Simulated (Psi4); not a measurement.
# UHF/def2-SVPD run of SiNH2F2 (SMILES [NH][SiH](F)F)

Aim: the vertical electron affinity of SiNH2F2 at UHF/def2-SVPD, from 2 runs. 

Program for the calculation: Psi4 1.11.

1 further run of the same task is left out (set aside as unsound or not needed).

### Step 1. The system as given

SiNH2F2: 6 atoms, total charge 0, spin state doublet. As SMILES, `[NH][SiH](F)F`. The shape is that of a PBE0-D4/def2-TZVP optimisation. This is one conformer, not always the lowest.

Bond lengths: N1–Si2 1.727 Å, Si2–F3 1.580 Å, Si2–F4 1.587 Å, N1–H5 1.021 Å, Si2–H6 1.473 Å. Angles: N1–Si2–F3 107.9°, N1–Si2–F4 114.0°, F3–Si2–F4 106.4°, N1–Si2–H6 109.2°, F3–Si2–H6 109.9°, F4–Si2–H6 109.3°, Si2–N1–H5 116.5°.

### Step 2. Energy and forces at UHF/def2-SVPD

File calc.inp:

```
memory 2.2 GB

molecule mol {
  0 2
  N
  Si 1 R2
  F 2 R3 1 A3
  F 2 R4 3 A4 1 D4
  H 1 R5 2 A5 3 D5
  H 2 R6 3 A6 4 D6

  R2 = 1.727476
  R3 = 1.579961
  A3 = 107.88634
  R4 = 1.586993
  A4 = 106.4282
  D4 = 122.77384
  R5 = 1.020709
  A5 = 116.54767
  D5 = 144.56884
  R6 = 1.472628
  A6 = 109.8986
  D6 = 118.27165
  units angstrom
  symmetry c1
}

set basis def2-SVPD
set reference uhf
set puream true
set e_convergence 1e-09
set d_convergence 1e-08
set scf_type pk
set maxiter 100

energy_value, wavefunction = gradient("scf", return_wfn=True)
print_variables()
```

Command:

```console
psi4 -n 1 calc.inp calc.out
```

calc.out:

```text
[...]
  Running in c1 symmetry.
[...]
  Nuclear repulsion =  175.745952744507747
[...]
  Multiplicity = 2
[...]
  Nalpha       = 21
  Nbeta        = 20
[...]
    Number of basis functions: 106
[...]
   @UHF iter   1:  -543.10600818821547   -9.58313e-01   4.69490e-03 DIIS/ADIIS
[...]
   @UHF iter  19:  -543.24949916370088   -2.04636e-12   5.19779e-09 DIIS
[...]
   @S^2 Observed:                7.584252570E-01
[...]
    Orbital Energies [Eh]
    ---------------------
    Alpha Occupied:
       1A    -68.876417     2A    -26.312161     3A    -26.307819
       4A    -15.616378     5A     -6.230615     6A     -4.344090
       7A     -4.342777     8A     -4.341205     9A     -1.601732
      10A     -1.580121    11A     -1.171810    12A     -0.810373
      13A     -0.738626    14A     -0.719386    15A     -0.713960
      16A     -0.681326    17A     -0.664608    18A     -0.653812
      19A     -0.578246    20A     -0.527892    21A     -0.500463
    Alpha Virtual:
      22A      0.088082    23A      0.132084    24A      0.140617
      25A      0.158195    26A      0.183253    27A      0.186607
[...]
  @UHF Final Energy:  -543.24949916370088
   => Energetics <=
    Nuclear Repulsion Energy =            175.7459527445077470
    One-Electron Energy =               -1104.1423282362952705
    Two-Electron Energy =                 385.1468763280865915
    Total Energy =                       -543.2494991637008752
  UHF NO Occupations:
  HONO-2 :   19  A 1.9993477
  HONO-1 :   20  A 1.9972201
[...]
 Multipole Moments:
 ------------------------------------------------------------------------------------
     Multipole            Electronic (a.u.)      Nuclear  (a.u.)        Total (a.u.)
 ------------------------------------------------------------------------------------
 L = 1.  Multiply by 2.5417464519 to convert [e a0] to [Debye]
 Dipole X            :         -1.7460765            1.8490650            0.1029885
 Dipole Y            :         -1.3640402            2.1156366            0.7515964
 Dipole Z            :          2.3359870           -2.6554614           -0.3194744
 Magnitude           :                                                    0.8231449
[...]
  -Total Gradient:
     Atom            X                  Y                   Z
    ------   -----------------  -----------------  -----------------
       1        0.008639733454    -0.009272051949     0.007449474896
       2       -0.018424836047    -0.007895542517     0.002627212407
       3        0.001370394742     0.011829388420    -0.004648097695
       4        0.009646718498    -0.004114148293    -0.003444897685
       5       -0.005409351882     0.007690574844    -0.002184820581
       6        0.004177341235     0.001761779494     0.000201128659
[...]
```

Run time: 15 s. Hardware: 1 thread of AMD EPYC 7R43 (Zen 3), shared host; peak memory 0.42 GiB.

### Step 3. The singlet anion: a single-point energy at HF/def2-SVPD

File job.json:

```json
{
  "schema_name": "qcschema_input",
  "schema_version": 1,
  "molecule": {
    "schema_name": "qcschema_molecule",
    "schema_version": 2,
    "symbols": ["N", "Si", "F", "F", "H", "H"],
    "geometry": [-0.04799904, 1.89293866, -1.7077455, 0.35526851, -0.46279393, 0.51589523, 2.98331063, -1.77898817, -0.00888171, -1.71700516, -2.62709726, 0.3919292, -1.8477742, 2.18584621, -2.33664635, 0.35375673, 0.66915202, 3.05814379],
    "molecular_charge": -1,
    "molecular_multiplicity": 1,
    "fix_symmetry": "c1",
    "fix_com": true,
    "fix_orientation": true
  },
  "driver": "energy",
  "model": {
    "method": "scf",
    "basis": "def2-SVPD"
  },
  "keywords": {
    "puream": true,
    "e_convergence": 1e-09,
    "d_convergence": 1e-08,
    "scf_type": "pk",
    "scf_properties": ["MULLIKEN_CHARGES", "LOWDIN_CHARGES", "WIBERG_LOWDIN_INDICES"]
  }
}
```

Command:

```console
psi4 --qcschema job.json -n 1 --memory 2200MB
```

stdout:

```text
[...]
  Running in c1 symmetry.
[...]
  Nuclear repulsion =  175.745953263484182
[...]
  Multiplicity = 1
[...]
  Nalpha       = 21
  Nbeta        = 21
[...]
    Number of basis functions: 106
[...]
   @RHF iter   1:  -543.05588174577588   -9.08186e-01   6.43408e-03 ADIIS/DIIS
[...]
   @RHF iter  12:  -543.27077680699267   -2.35332e-11   8.23943e-09 DIIS
[...]
    Orbital Energies [Eh]
    ---------------------
    Doubly Occupied:
       1A    -68.628652     2A    -26.108785     3A    -26.104578
       4A    -15.256449     5A     -5.982095     6A     -4.096313
       7A     -4.094038     8A     -4.091501     9A     -1.399918
      10A     -1.379250    11A     -0.784882    12A     -0.598919
      13A     -0.538093    14A     -0.514552    15A     -0.503682
      16A     -0.479739    17A     -0.463579    18A     -0.373164
      19A     -0.295307    20A     -0.154928    21A     -0.108925
[...]
  @RHF Final Energy:  -543.27077680699267
   => Energetics <=
    Nuclear Repulsion Energy =            175.7459532634841821
    One-Electron Energy =               -1114.1187641807166528
    Two-Electron Energy =                 395.1020341102399129
    Total Energy =                       -543.2707768069926715
[...]
 Multipole Moments:
 ------------------------------------------------------------------------------------
     Multipole            Electronic (a.u.)      Nuclear  (a.u.)        Total (a.u.)
 ------------------------------------------------------------------------------------
 L = 1.  Multiply by 2.5417464519 to convert [e a0] to [Debye]
 Dipole X            :        -15.0921270           14.5404976           -0.5516294
 Dipole Y            :         29.3454870          -30.0283150           -0.6828281
 Dipole Z            :          1.6817246           -0.5627604            1.1189642
 Magnitude           :                                                    1.4221920
[...]
  Mulliken Charges: (a.u.)
   Center  Symbol    Alpha    Beta     Spin     Total
       1     N     3.80060  3.80060  0.00000 -0.60121
       2    SI     6.13996  6.13996  0.00000  1.72007
       3     F     4.91642  4.91642  0.00000 -0.83285
       4     F     4.92772  4.92772  0.00000 -0.85543
       5     H     0.58137  0.58137  0.00000 -0.16275
       6     H     0.63392  0.63392  0.00000 -0.26783
   Total alpha = 21.00000, Total beta = 21.00000, Total charge = -1.00000
  Lowdin Charges: (a.u.)
   Center  Symbol    Alpha    Beta     Spin     Total
[...]
```

The result, in JSON:

```text
{
 "driver": "energy",
 "model": {
  "method": "scf",
  "basis": "def2-SVPD"
 },
 "success": true,
 "return_result": -543.2707768069927,
 "properties": {
  "calcinfo_nbasis": 106,
  "calcinfo_nmo": 106,
  "calcinfo_nalpha": 21,
  "calcinfo_nbeta": 21,
  "calcinfo_natom": 6,
  "nuclear_repulsion_energy": 175.74595326348418,
  "return_energy": -543.2707768069927,
  "scf_one_electron_energy": -1114.1187641807167,
  "scf_two_electron_energy": 395.1020341102399,
  "scf_dipole_moment": [-0.551629386193154, -0.6828280783816396, 1.1189641932200298],
  "scf_total_energy": -543.2707768069927,
  "scf_iterations": 12
 }
}
```

Wall time 8.1 s (1 thread of AMD EPYC 7R43 (Zen 3), shared host); peak memory 0.42 GiB.

### Step 4. Summary of results

Level: UHF/def2-SVPD.

| quantity | value |
| --- | --- |
| doublet SiNH2F2: total energy | -543.24950 Eh |
| doublet SiNH2F2: dipole moment | 2.09 D |
| doublet SiNH2F2: HOMO energy (highest over α and β) | -12.61 eV |
| doublet SiNH2F2: LUMO energy (lowest over α and β) | 0.85 eV |
| doublet SiNH2F2: ⟨S²⟩ | 0.758 |
| doublet SiNH2F2: largest force on an atom | 1.040 eV/Å |
| singlet anion: total energy | -543.27078 Eh |
| singlet anion: HOMO energy | -2.96 eV |
| singlet anion: LUMO energy | 6.60 eV |
| singlet anion: HOMO–LUMO gap (to an unbound level, set by the basis) | 9.57 eV |
| vertical electron affinity (to the singlet anion) | 0.579 eV |

**Reading.** At fixed nuclei the extra electron is bound by 0.58 eV (55.9 kJ/mol). The largest force (doublet SiNH2F2) is 1.04 eV/Å: the shape isn't a stationary point for this species at this level.
